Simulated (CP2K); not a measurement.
# CSe (SMILES [C][Se]) at GFN1-xTB

Aim: the energy change on altering one bond length of CSe at GFN1-xTB, from 2 runs. 

The results are computed with CP2K 2026.2.

6 further runs of the same task are left out: 4 that didn't finish, 2 set aside as unsound or not needed.

**1. The structure to begin with**

CSe: 2 atoms, total charge 0, spin state singlet. SMILES: `[C][Se]`. Geometry: relaxed at PBE0-D4/def2-TZVP.

Bond lengths: C1–Se2 1.671 Å.

**2. The energy at GFN1-xTB**

Contents of job.inp:

```
&GLOBAL
  PROJECT_NAME job
  RUN_TYPE ENERGY
  PRINT_LEVEL MEDIUM
&END

&FORCE_EVAL
  METHOD QS
  &DFT
    # Quickstep
    &QS
      METHOD XTB
      EPS_DEFAULT 1.0E-10
      &XTB
        GFN_TYPE 1
        CHECK_ATOMIC_CHARGES F
      &END
    &END
    # isolated system
    &POISSON
      PERIODIC NONE
      POISSON_SOLVER ANALYTIC
    &END
    &SCF
      SCF_GUESS ATOMIC
      EPS_SCF 1.0E-07
      MAX_SCF 80
      ADDED_MOS 4
      &DIAGONALIZATION
        ALGORITHM STANDARD
      &END
      &MIXING
        METHOD BROYDEN_MIXING
        ALPHA 0.4
        NBUFFER 8
      &END
      &SMEAR ON
        METHOD FERMI_DIRAC
        ELECTRONIC_TEMPERATURE [K] 300
      &END
    &END
    # extra output
    &PRINT
      &MOMENTS
        PERIODIC F
        REFERENCE COM
        MAX_MOMENT 1
      &END
      &MO ON
        ENERGIES T
        OCCUPATION_NUMBERS T
        NDIGITS 6
        &EACH
          QS_SCF 0
        &END
        ADD_LAST NUMERIC
      &END
      &HIRSHFELD OFF
      &END
    &END
  &END
  # atoms, cell and kinds
  &SUBSYS
    # box in angstrom
    &CELL
      ABC 16 16 17.7
      PERIODIC NONE
    &END
    &COORD
      SCALED T
      C    0.50000000   0.50000000   0.45278814
      Se   0.50000000   0.50000000   0.54721186
    &END
  &END
&END
```

Launch:

```bash
$ OMP_NUM_THREADS=1 cp2k.psmp -i job.inp -o job.out
```

The log of the run:

```text
CP2K| version string:                                       CP2K version 2026.2
 CP2K| Input file name                                                   job.inp

 GLOBAL| Basis set file name                                           BASIS_SET
 GLOBAL| Potential file name                                           POTENTIAL
 GLOBAL| Coordinate file name                                      __STD_INPUT__
 GLOBAL| Method name                                                        CP2K
 GLOBAL| Project name                                                        job
 GLOBAL| Run type                                                         ENERGY
 GLOBAL| FFT library                                                       FFTW3
 GLOBAL| Diagonalization library                                       ScaLAPACK
 GLOBAL| Global print level                                               MEDIUM
 GLOBAL| Total number of message passing processes                             1
 GLOBAL| Number of threads for this process                                    1
 GLOBAL| CPU model name                                                  UNKNOWN

 CELL| Volume [angstrom^3]:                                          4531.200000
 CELL| Vector a [angstrom]:      16.000     0.000     0.000   |a| =    16.000000
 CELL| Vector b [angstrom]:       0.000    16.000     0.000   |b| =    16.000000
 CELL| Vector c [angstrom]:       0.000     0.000    17.700   |c| =    17.700000
 CELL| Angle (b,c), alpha [degree]:                                    90.000000
 CELL| Angle (a,c), beta  [degree]:                                    90.000000
 CELL| Angle (a,b), gamma [degree]:                                    90.000000
 CELL| Numerically orthorhombic:                                             YES
 CELL| Periodicity                                                          NONE

 GENERATE|  Preliminary Number of Bonds generated:                             0
 GENERATE|  Achieved consistency in connectivity generation.

 xTB| Parameter file                                             xTB1_parameters
 xTB| Basis expansion STO-NG                                                   6
 xTB| Basis expansion STO-NG for Hydrogen                                      4
 xTB| Repulsive pair potential accuracy                               0.1000E-09
 xTB| Repulsive enhancement factor                                      0.000000
 xTB| Halogen interaction potential                                            T
 xTB| Halogen interaction potential cutoff radius                         20.000
 xTB| Nonbonded interactions                                                   F
 xTB| vdW potential type:                                              DFTD3(BJ)
 xTB| D3 Dispersion: Parameter                                         dftd3.dat
 xTB| Huckel constants ks kp kd                        1.850     2.250     2.000
 xTB| Huckel constants ksp k2sh                                  2.080     2.850
 xTB| Mataga-Nishimoto exponent                                            2.000
 xTB| Repulsion potential exponent                                         1.500
 xTB| Coordination number scaling kcn(s) kcn(p) kc     0.006    -0.003    -0.005
 xTB| Electronegativity scaling                                           -0.007
 xTB| Halogen potential scaling kxr kx2                          1.300     0.440
 xTB| SCC mixer:                                                       AUTO
 xTB| tblite accuracy:                                                 1.000E+00
 xTB| tblite SCC mixer damping:                                            0.400
 xTB| tblite SCC mixer iterations:                                           250
 xTB| tblite SCC mixer memory:                                               250
 xTB| tblite SCC mixer solver:                                         GVD
 xTB| tblite SCC mixer omega0:                                         1.000E-02
 xTB| tblite SCC mixer min weight:                                     1.000E+00
 xTB| tblite SCC mixer max weight:                                     1.000E+05
 xTB| tblite SCC mixer weight factor:                                  1.000E-02

 vdW POTENTIAL|                                                   Pair Potential
 vdW POTENTIAL|          DFT-D3 (Version 3.1)
 vdW POTENTIAL|          Potential Form: S. Grimme et al, JCP 132: 154104 (2010)
 vdW POTENTIAL|          BJ Damping: S. Grimme et al, JCC 32: 1456 (2011)
 vdW POTENTIAL|          Cutoff Radius [Bohr]:                             15.00
 vdW POTENTIAL|          s6 Scaling Factor:                               1.0000
 vdW POTENTIAL|          a1 Damping Factor:                               0.6300
 vdW POTENTIAL|          s8 Scaling Factor:                               2.4000
 vdW POTENTIAL|          a2 Damping Factor:                               5.0000
 vdW POTENTIAL|          Cutoff for CN calculation:                   0.1000E-05

 ATOMIC KIND INFORMATION

  1. Atomic kind: C                                     Number of atoms:       1

     Orbital Basis Set                                             Carbon_STO-6G

       Number of orbital shell sets:                                           2
       Number of orbital shells:                                               2
       Number of primitive Cartesian functions:                               12
       Number of Cartesian basis functions:                                    4
       Number of spherical basis functions:                                    4
       Norm type:                                                              2

     AE Potential information for                                         Carbon
       Gaussian exponent of the core charge distribution:               3.373250
       Electronic configuration (s p d ...):                       2   2   0   0

  2. Atomic kind: Se                                    Number of atoms:       1

     Orbital Basis Set                                           Selenium_STO-6G

       Number of orbital shell sets:                                           3
       Number of orbital shells:                                               3
       Number of primitive Cartesian functions:                               18
       Number of Cartesian basis functions:                                   10
       Number of spherical basis functions:                                    9
       Norm type:                                                              2

     AE Potential information for                                       Selenium
       Gaussian exponent of the core charge distribution:               1.486326
       Electronic configuration (s p d ...):                       2   4   0   0

 MOLECULE KIND INFORMATION

 All atoms are their own molecule, skipping detailed information

 TOTAL NUMBERS AND MAXIMUM NUMBERS

  Total number of            - Atomic kinds:                                   2
                             - Atoms:                                          2
                             - Shell sets:                                     5
                             - Shells:                                         5
                             - Primitive Cartesian functions:                 30
                             - Cartesian basis functions:                     14
                             - Spherical basis functions:                     13

  Maximum angular momentum of the orbital basis functions:                     2

 MODULE QUICKSTEP: ATOMIC COORDINATES IN ANGSTROM

   Atom Kind Element         X             Y             Z       Z(eff)     Mass
      1    1 C     6      8.000000      8.000000      8.014350   4.0000  12.0107
      2    2 Se   34      8.000000      8.000000      9.685650   6.0000  78.9600

 SCF PARAMETERS         Density guess:                                    ATOMIC
                        --------------------------------------------------------
                        max_scf:                                              80
                        max_scf_history:                                       0
                        max_diis:                                              4
                        --------------------------------------------------------
                        eps_scf:                                        1.00E-07
                        eps_scf_history:                                0.00E+00
                        eps_diis:                                       1.00E-01
                        eps_eigval:                                     1.00E-05
                        --------------------------------------------------------
                        level_shift [a.u.]:                             0.000000
                        added MOs                                         4    0
                        --------------------------------------------------------
                        Mixing method:                            BROYDEN_MIXING
                                                charge density mixing in g-space
                        --------------------------------------------------------
                        Smear method:                                FERMI_DIRAC
                        Electronic temperature [K]:                        300.0
                        Electronic temperature [a.u.]:                  9.50E-04
                        Accuracy threshold:                             1.00E-10
                        --------------------------------------------------------
                        No outer SCF

 PW_GRID| Information for grid number                                          1
 PW_GRID| Cutoff [a.u.]                                                      1.0
 PW_GRID| spherical cutoff:                                                   NO
 PW_GRID|   Bounds   1             -7       7                Points:          15
 PW_GRID|   Bounds   2             -7       7                Points:          15
 PW_GRID|   Bounds   3             -7       7                Points:          15
 PW_GRID| Volume element (a.u.^3)   9.060         Volume (a.u.^3)     30578.0537
 PW_GRID| Grid span                                                    FULLSPACE

 POISSON| Solver                                                        ANALYTIC
 POISSON| Periodicity                                                       NONE

 Extrapolation method: initial_guess

 Number of electrons:                                                         10
 Number of occupied orbitals:                                                  5
 Number of molecular orbitals:                                                 9

 Number of orbital functions:                                                 13
 Number of independent orbital functions:                                     13

 SCF WAVEFUNCTION OPTIMIZATION

  Step     Update method      Time    Convergence         Total energy    Change
  ------------------------------------------------------------------------------
     1 NoMix/Diag. 0.40E+00    0.0     0.96785389        -5.1953231083 -5.20E+00
     2 Mixing/Diag.0.40E+00    0.0     0.41675772        -4.8264425633  3.69E-01
     3 Broy./Diag. 0.40E+00    0.0     0.62652836        -4.9821360288 -1.56E-01
     4 Broy./Diag. 0.40E+00    0.0     0.83816436        -4.7660174530  2.16E-01
     5 Broy./Diag. 0.40E+00    0.0     0.10800884        -5.3079838892 -5.42E-01
     6 Broy./Diag. 0.40E+00    0.0     0.01494209        -5.2980117572  9.97E-03
     7 Broy./Diag. 0.40E+00    0.0     0.10311179        -5.3010712936 -3.06E-03
     8 Broy./Diag. 0.40E+00    0.0     0.10477884        -5.3088739392 -7.80E-03
     9 Broy./Diag. 0.40E+00    0.0     0.03787397        -5.3000150426  8.86E-03
    10 Broy./Diag. 0.40E+00    0.0     0.00716057        -5.3038025666 -3.79E-03
    11 Broy./Diag. 0.40E+00    0.0     0.00024143        -5.3031092123  6.93E-04
    12 Broy./Diag. 0.40E+00    0.0     0.00139695        -5.3031593112 -5.01E-05
    13 Broy./Diag. 0.40E+00    0.0     0.00053060        -5.3033070010 -1.48E-04
    14 Broy./Diag. 0.40E+00    0.0     0.00002779        -5.3033595522 -5.26E-05
    15 Broy./Diag. 0.40E+00    0.0     0.00007941        -5.3033612165 -1.66E-06
    16 Broy./Diag. 0.40E+00    0.0     0.00000334        -5.3033535486  7.67E-06
    17 Broy./Diag. 0.40E+00    0.0     0.00002083        -5.3033535507 -2.13E-09
    18 Broy./Diag. 0.40E+00    0.0     0.00000062        -5.3033515076  2.04E-06
    19 Broy./Diag. 0.40E+00    0.0     7.0977E-09        -5.3033514467  6.10E-08

  *** SCF run converged in    19 steps ***

  Core Hamiltonian energy:                                     -5.34019360151190
  Repulsive potential energy:                                   0.03496126133175
  Electronic energy:                                            0.00222243998650
  DFTB3 3rd order energy:                                       0.00000782492117
  Dispersion energy:                                           -0.00034937140121
  Correction for halogen bonding:                               0.00000000000000
  Electronic entropic energy:                                  -0.00000000000000
  Fermi energy:                                                -0.33410553511202

  Total energy:                                                -5.30335144667369
  Total energy (extrapolated to T->0):                         -5.30335144667369

 MULLIKEN POPULATION ANALYSIS

  # Atom   Element   Kind        Atomic population                    Net charge
       1     C          1                 4.098432                     -0.098432
       2     Se         2                 5.901568                      0.098432
 # Total charge                          10.000000                      0.000000

 TB_DIPOLE| Dipole type                                             non-periodic
 TB_DIPOLE| Ref. Point [Bohr]      15.11780906      15.11780906      17.88624116
 TB_DIPOLE| Moment [a.u.]           0.00000000       0.00000000       0.31087843
 TB_DIPOLE| Moment [Debye]          0.00000000       0.00000000       0.79017407
 TB_DIPOLE| Derivative [a.u.]       0.00000000       0.00000000       0.00000000

 MO| EIGENVALUES AND OCCUPATION NUMBERS
 MO|
 MO|  Index      Eigenvalue [a.u.]        Eigenvalue [eV]             Occupation
 MO|      1              -0.896917             -24.406363               2.000000
 MO|      2              -0.544233             -14.809325               2.000000
 MO|      3              -0.448208             -12.196349               2.000000
 MO|      4              -0.448208             -12.196349               2.000000
 MO|      5              -0.399746             -10.877645               2.000000
 MO|      6              -0.299862              -8.159672               0.000000
 MO|      7              -0.299862              -8.159672               0.000000
 MO|      8              -0.134805              -3.668220               0.000000
 MO|      9              -0.061526              -1.674208               0.000000
 MO| Sum:                                                              10.000000
 MO| E(Fermi):           -0.334106 a.u.         -9.091474 eV
 MO| Band gap:            0.099884 a.u.          2.717972 eV

 ENERGY| Total FORCE_EVAL ( QS ) energy [hartree]             -5.303351446673688

 MEMORY| Estimated peak process memory [MiB]                                 150

 -------------------------------------------------------------------------------
 ----                             MULTIGRID INFO                            ----
 -------------------------------------------------------------------------------
 total grid count     :           930              cutoff [a.u.]            1.00

 -------------------------------------------------------------------------------
 -                                                                             -
 -                                T I M I N G                                  -
 -                                                                             -
 -------------------------------------------------------------------------------
 SUBROUTINE                       CALLS  ASD         SELF TIME        TOTAL TIME
                                MAXIMUM       AVERAGE  MAXIMUM  AVERAGE  MAXIMUM
 CP2K                                 1  1.0    0.005    0.005    0.101    0.101
 qs_init_subsys                       1  2.0    0.002    0.002    0.076    0.076
 qs_dispersion_pairpot_init           1  3.0    0.068    0.068    0.068    0.068
 qs_energies                          1  2.0    0.000    0.000    0.020    0.020
 scf_env_do_scf                       1  3.0    0.000    0.000    0.017    0.017
 scf_env_do_scf_inner_loop           19  4.0    0.001    0.001    0.017    0.017
 qs_scf_new_mos                      19  5.0    0.000    0.000    0.014    0.014
 calculate_dm_sparse                 20  6.0    0.000    0.000    0.010    0.010
 cp_dbcsr_plus_fm_fm_t               20  7.0    0.000    0.000    0.010    0.010
 dbcsr_multiply_generic              20  8.0    0.000    0.000    0.008    0.008
 make_m2s                            40  9.0    0.000    0.000    0.004    0.004
 parser_read_line                   572  3.0    0.000    0.000    0.002    0.002
 parser_read_line_low                 2  4.0    0.002    0.002    0.002    0.002
 dbcsr_complete_redistribute         61  8.3    0.001    0.001    0.002    0.002
 copy_dbcsr_to_fm                    21  5.9    0.000    0.000    0.002    0.002
 -------------------------------------------------------------------------------

 -------------------------------------------------------------------------------
```

It took 0.34 s on 1 thread of Arm Neoverse V1, shared host.

(Continued in part 2 of 2.)
